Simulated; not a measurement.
**CH₃BOSSe: geometry optimisation**

Aim: relax CH₃BOSSe at this level.

Program: an electronic-structure code. Level of theory: RKS PBE0-D4/def2-SVP. These are calculated values, not measurements.

## (1) The starting structure

SMILES `SB1OC[Se]1`, 8 atoms, charge 0, spin multiplicity 1.

Atoms are counted from 1 here; the program's logs count them from 0.

Bond lengths: S1–B2 1.805 Å, S1–H6 1.364 Å, B2–O3 1.383 Å, B2–Se5 1.972 Å, O3–C4 1.427 Å, C4–Se5 2.012 Å, C4–H7 1.108 Å, C4–H8 1.108 Å. Angles: B2–S1–H6 93.8°, S1–B2–O3 126.6°, S1–B2–Se5 132.9°, O3–B2–Se5 100.4°, B2–O3–C4 98.1°, O3–C4–Se5 97.0°, O3–C4–H7 111.7°, O3–C4–H8 111.7°, Se5–C4–H7 112.0°, Se5–C4–H8 112.0°, H7–C4–H8 111.5°, B2–Se5–C4 64.4°.

As a file:

```mol
CH3BOSSe
  3D, bonds by distance, orders not assigned

  8  8  0  0  0  0  0  0  0  0999 V2000
   -0.6647    2.3973    0.5651 S   0  0
    0.0242    0.7971    0.0935 B   0  0
   -0.6080   -0.4301    0.1757 O   0  0
    0.4520   -1.2377   -0.3359 C   0  0
    1.7692    0.2512   -0.6455 Se  0  0
   -1.8612    1.8701    0.9535 H   0  0
    0.1651   -1.7412   -1.2805 H   0  0
    0.8156   -1.9638    0.4181 H   0  0
  1  2  8  0
  1  6  8  0
  2  3  8  0
  2  5  8  0
  3  4  8  0
  4  5  8  0
  4  7  8  0
  4  8  8  0
M  END
```

## (2) Relaxation

Contents of input.yaml:

```yaml
crystal:
  periodic: [false, false, false]
  atoms:
    - { symbol: S, position_ang: [-0.66469, 2.397313, 0.565119] }
    - { symbol: B, position_ang: [0.024198, 0.797086, 0.09353] }
    - { symbol: O, position_ang: [-0.608011, -0.430112, 0.175696] }
    - { symbol: C, position_ang: [0.451993, -1.237716, -0.335908] }
    - { symbol: Se, position_ang: [1.769193, 0.25125, -0.645482] }
    - { symbol: H, position_ang: [-1.861209, 1.870124, 0.953501] }
    - { symbol: H, position_ang: [0.165082, -1.741215, -1.280481] }
    - { symbol: H, position_ang: [0.815644, -1.96383, 0.418125] }
basis:
  gaussian: { orbitals: def2-SVP }
hamiltonian:
  xc: pbe0
  dispersion: d4
output:
  forces: true
relax:
  f_tol: 0.003
  max_steps: 120
```

On the command line:

```console
$ dft run input.yaml --threads 1 --pin off --max-ram 2560MiB --backend cpu --events-out ev --progress --plain --runs-dir out
```

Output:

```text
Warning: RAYON_NUM_THREADS=1 ignored (pool sized by the plan → 1); use --threads N
The last accepted step is kept in <dir> (removed where the run ends without a failure and the disk answers)
Engine: dft, aarch64-unknown-linux-gnu
Functional definition: PBE0
  parameter a = 0.25
  parameter kappa = 0.804
  parameter beta = 0.06672455060314922
  exchange = (1 - a)*pbe_x(kappa = kappa, mu = beta*pi^2/3) + a*exact_x
  correlation = pbe_c(beta = beta)
1134 factors; integrals over basis functions are off by at most 3.4e-4 eV
mean field evaluation 1: about -79963.0030 eV, gradient 3.8e1 eV
mean field evaluation 2: about -79956.5170 eV, gradient 6.7e1 eV
mean field evaluation 4: about -79966.0536 eV, gradient 2.6e0 eV
mean field evaluation 8: about -79966.1159 eV, gradient 1.0e-1 eV
mean field evaluation 16: about -79966.1159 eV, gradient 2.0e-5 eV
mean field -79966.11591870 eV, -2938.7005570322 hartree, gradient 2.0e-5 eV, S^2 0.000000; 0 other end points of the search recorded, 0 dependent functions left out
the calculation of the forces begins
reference -79966.11594232 eV, -2938.7005579002 hartree; 36, 36 occupied and 71, 71 virtual orbitals, 1134 factors
relax step   1: F+E_penalty+E_count = -79966.30581557 eV  Δ(F+E_penalty+E_count) = +0.000e0 eV  max|allowed force component| = 6.911e-1 eV/Å  Δτ_max = 0.0000 Å  (27 SCF iters, accepted)
these checks for a lower state are left out or cut short: starts, cluster_reference, orbital_swaps, neighbouring_geometries, increment
1134 factors; integrals over basis functions are off by at most 3.3e-4 eV
mean field -79966.13350377 eV, -2938.7012032714 hartree, gradient 1.1e-5 eV, S^2 0.000000; 0 other end points of the search recorded, 0 dependent functions left out
the calculation of the forces begins
reference -79966.13352735 eV, -2938.7012041379 hartree; 36, 36 occupied and 71, 71 virtual orbitals, 1134 factors
relax step   2: F+E_penalty+E_count = -79966.32388148 eV  Δ(F+E_penalty+E_count) = -1.807e-2 eV  max|allowed force component| = 2.467e-1 eV/Å  Δτ_max = 0.0143 Å  (32 SCF iters, accepted)
these checks for a lower state are left out or cut short: starts, cluster_reference, orbital_swaps, neighbouring_geometries, increment
1134 factors; integrals over basis functions are off by at most 3.2e-4 eV
mean field -79966.13547789 eV, -2938.7012758189 hartree, gradient 1.1e-5 eV, S^2 0.000000; 0 other end points of the search recorded, 0 dependent functions left out
the calculation of the forces begins
reference -79966.13550144 eV, -2938.7012766844 hartree; 36, 36 occupied and 71, 71 virtual orbitals, 1134 factors
relax step   3: F+E_penalty+E_count = -79966.32613593 eV  Δ(F+E_penalty+E_count) = -2.254e-3 eV  max|allowed force component| = 1.900e-2 eV/Å  Δτ_max = 0.0063 Å  (32 SCF iters, accepted)
these checks for a lower state are left out or cut short: starts, cluster_reference, orbital_swaps, neighbouring_geometries, increment
1134 factors; integrals over basis functions are off by at most 3.2e-4 eV
mean field evaluation 32: about -79966.1355 eV, gradient 9.2e-2 eV
mean field -79966.13551137 eV, -2938.7012770495 hartree, gradient 6.9e-6 eV, S^2 0.000000; 0 other end points of the search recorded, 0 dependent functions left out
the calculation of the forces begins
reference -79966.13553493 eV, -2938.7012779151 hartree; 36, 36 occupied and 71, 71 virtual orbitals, 1134 factors
relax step   4: F+E_penalty+E_count = -79966.32616023 eV  Δ(F+E_penalty+E_count) = -2.430e-5 eV  max|allowed force component| = 8.952e-3 eV/Å  Δτ_max = 0.0013 Å  (24 SCF iters, accepted)
these checks for a lower state are left out or cut short: starts, cluster_reference, orbital_swaps, neighbouring_geometries, increment
1134 factors; integrals over basis functions are off by at most 3.2e-4 eV
mean field -79966.13552393 eV, -2938.7012775109 hartree, gradient 6.3e-5 eV, S^2 0.000000; 0 other end points of the search recorded, 0 dependent functions left out
the calculation of the forces begins
reference -79966.13554748 eV, -2938.7012783765 hartree; 36, 36 occupied and 71, 71 virtual orbitals, 1134 factors
relax step   5: F+E_penalty+E_count = -79966.32616617 eV  Δ(F+E_penalty+E_count) = -5.937e-6 eV  max|allowed force component| = 3.752e-3 eV/Å  Δτ_max = 0.0011 Å  (21 SCF iters, accepted)
these checks for a lower state are left out or cut short: starts, cluster_reference, orbital_swaps, neighbouring_geometries, increment
1134 factors; integrals over basis functions are off by at most 3.2e-4 eV
mean field -79966.13552243 eV, -2938.7012774557 hartree, gradient 1.5e-5 eV, S^2 0.000000; 0 other end points of the search recorded, 0 dependent functions left out
the calculation of the forces begins
reference -79966.13554598 eV, -2938.7012783213 hartree; 36, 36 occupied and 71, 71 virtual orbitals, 1134 factors
relax step   6: F+E_penalty+E_count = -79966.32616646 eV  Δ(F+E_penalty+E_count) = -2.900e-7 eV  max|allowed force component| = 3.892e-4 eV/Å  Δτ_max = 0.0002 Å  (19 SCF iters, accepted)
1134 factors; integrals over basis functions are off by at most 3.2e-4 eV
mean field -79966.13552243 eV, -2938.7012774557 hartree, gradient 1.5e-5 eV, S^2 0.000000; 1 other end points of the search recorded, 0 dependent functions left out
the calculation of the forces begins
reference -79966.13554598 eV, -2938.7012783213 hartree; 36, 36 occupied and 71, 71 virtual orbitals, 1134 factors
Total energy: -79966.32619002 eV, -2938.7082843604 hartree
Atom 0 at    -0.665484     2.382090     0.563667 Å, force    -0.000107    -0.000306    -0.000001 eV/Å
Atom 1 at     0.024540     0.793233     0.092455 Å, force     0.000125     0.000127    -0.000033 eV/Å
Atom 2 at    -0.594350    -0.425059     0.170212 Å, force    -0.000155     0.000071     0.000094 eV/Å
Atom 3 at     0.453196    -1.229462    -0.335387 Å, force     0.000389     0.000371    -0.000166 eV/Å
Atom 4 at     1.754406     0.242148    -0.641066 Å, force    -0.000126    -0.000057     0.000048 eV/Å
Atom 5 at    -1.852617     1.863016     0.949990 Å, force     0.000048     0.000136    -0.000001 eV/Å
Atom 6 at     0.164360    -1.731730    -1.269507 Å, force    -0.000171    -0.000137    -0.000207 eV/Å
Atom 7 at     0.808149    -1.951336     0.413735 Å, force    -0.000002    -0.000205     0.000267 eV/Å
Dipole moment:    -0.128032    -0.320301     0.007181 e Å
```

Run time: 43 s. Hardware: 1 thread of Arm Neoverse V1, shared host; peak memory 0.26 GiB.

Step by step:

| step | energy from step 1 (eV) | largest force component (eV/Å) |
| --- | --- | --- |
| 1 | 0.0000 | 0.6911 |
| 2 | -0.0181 | 0.2467 |
| 3 | -0.0203 | 0.0190 |
| 4 | -0.0203 | 0.0090 |
| 5 | -0.0204 | 0.0038 |
| 6 | -0.0204 | 0.0004 |

Bonds that changed most:

| bond | before (Å) | after (Å) | change (Å) |
| --- | --- | --- | --- |
| C4–Se5 | 2.012 | 1.988 | -0.024 |
| B2–O3 | 1.383 | 1.369 | -0.014 |
| B2–Se5 | 1.972 | 1.958 | -0.014 |
| O3–C4 | 1.427 | 1.414 | -0.013 |
| S1–H6 | 1.364 | 1.352 | -0.012 |
| S1–B2 | 1.805 | 1.795 | -0.010 |
| C4–H8 | 1.108 | 1.099 | -0.009 |
| C4–H7 | 1.108 | 1.099 | -0.009 |

## (3) What came out

| quantity | value |
| --- | --- |
| energy gained | 0.0204 eV |
| root mean square move | 0.014 Å |
| dipole moment | 1.66 D |

In words: Bond lengths: S1–B2 1.795 Å, S1–H6 1.352 Å, B2–O3 1.369 Å, B2–Se5 1.958 Å, O3–C4 1.414 Å, C4–Se5 1.988 Å, C4–H7 1.099 Å, C4–H8 1.099 Å. Angles: B2–S1–H6 94.2°, S1–B2–O3 126.8°, S1–B2–Se5 133.4°, O3–B2–Se5 99.8°, B2–O3–C4 98.7°, O3–C4–Se5 96.8°, O3–C4–H7 111.7°, O3–C4–H8 111.7°, Se5–C4–H7 112.3°, Se5–C4–H8 112.3°, H7–C4–H8 111.3°, B2–Se5–C4 64.7°. No frequencies were computed here.
